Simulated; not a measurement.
**AlGa3As4: lattice vibrations and screening**

The task, for AlGa3As4: relax the cell, relax to small forces and stress and compute the phonons at Γ and, if it has a gap, its response to an electric field.

Method: DFT PBEsol, scalar-relativistic, plane waves, PAW.

## Step 1: Starting point

Symmetry: P-43m, No. 215, cubic system. The conventional cell has a = 5.655 Å, b = 5.655 Å, c = 5.655 Å, α = 90.00°, β = 90.00°, γ = 90.00°. Around Al (site symmetry -43m) lie 4 As at 2.45 Å. Ga (site symmetry -42m) is surrounded by 4 As at 2.45 Å. As (site symmetry 3m) is surrounded by 1 Al at 2.45 Å and 3 Ga at 2.45 Å.

Structure file:

```
Al Ga As
1.0
     5.65548    0.00000    0.00000
     0.00000   -5.65548    0.00000
     0.00000    0.00000   -5.65548
Al Ga As
1 3 4
Direct
  0.00000 0.50000 0.50000
  0.50000 0.00000 0.50000
  0.50000 0.50000 0.00000
  0.00000 0.00000 0.00000
  0.25000 0.25000 0.25000
  0.75000 0.75000 0.25000
  0.75000 0.25000 0.75000
  0.25000 0.75000 0.75000
```

(A quick probe on a coarse mesh, which set the mesh and smearing, is not shown.)

## Step 3: Full relaxation

input.yaml reads:

```yaml
crystal:
  lattice:
    - [5.655475, 0.0, 0.0]
    - [0.0, -5.655475, 0.0]
    - [0.0, 0.0, -5.655475]
  atoms:
    - { symbol: Al, position: [0.0, 0.5, 0.5] }
    - { symbol: Ga, position: [0.5, 0.0, 0.5] }
    - { symbol: Ga, position: [0.5, 0.5, 0.0] }
    - { symbol: Ga, position: [0.0, 0.0, 0.0] }
    - { symbol: As, position: [0.25, 0.25, 0.25] }
    - { symbol: As, position: [0.75, 0.75, 0.25] }
    - { symbol: As, position: [0.75, 0.25, 0.75] }
    - { symbol: As, position: [0.25, 0.75, 0.75] }
basis:
  ecutwfc: 420
kpoints:
  mp_grid: { grid: [6, 6, 6] }
hamiltonian:
  xc: pbesol
scf:
  occupations: { method: gaussian, width: 0.02 }
output:
  forces: true
  stress: true
  eigenvalues: true
  write_density: true
  write_potential: true
  elf: true
  volumetric_format: npy
relax:
  adjacent_minimum: "off"
  f_tol: 0.005
  max_steps: 80
  cell: { stress_tol: 0.05 }
```

On the command line:

```sh
dft run input.yaml --threads 2 --pin off --max-ram 5120MiB --backend cpu --events-out ev --progress --plain --runs-dir out
```

Further runs follow: tight relaxation for the response runs; phonons at the zone centre.

Before running it: what results should come out? Wanted: relaxed cell; volume; formation energy; optical modes at Γ; ε∞, principal values; ε0 with the ions free; mean Born charges; LO modes for q along x.

As calculated:

```
                                                               quantity                                                                      value
                                                           relaxed cell  a = 5.664 Å, b = 5.664 Å, c = 5.664 Å, α = 90.00°, β = 90.00°, γ = 90.00°
                                                   space group (0.01 Å)                                                            P-43m (No. 215)
                                                                 volume                                                              22.71 Å³/atom
formation energy (elements from runs with the same settings, not shown)                                                              -0.34 eV/atom
                              optical modes at Γ (without the LO field)                                                             72 to 354 cm⁻¹
                                                   ε∞, principal values                                                                      12.95
                                                  ε0 with the ions free                                                                       15.0
                                                      mean Born charges                                             Al +1.98, Ga +2.19, As -2.14 e
                                                 LO modes for q along x                                                              267, 362 cm⁻¹
```

The volume hardly moved (+0.4 %). No zone-centre mode is imaginary. That tests stability at Γ alone. Of the static screening, 13 % comes from the ions' motion, most of it from the mode at 254 cm⁻¹. The log warns that the force constants on this k mesh, and the frequencies and static response formed from them, are not converged.

Wall-clock times: PBEsol single point (8 atoms), 2.6 s; PBEsol cell relaxation (2 runs, 8 atoms), 20 to 23 s each; PBEsol phonon run, 2.8 min. They ran on 2 threads of Intel Xeon 6975P-C (Granite Rapids). This isn't a like-for-like benchmark. The hosts were shared, and the program was a development build.
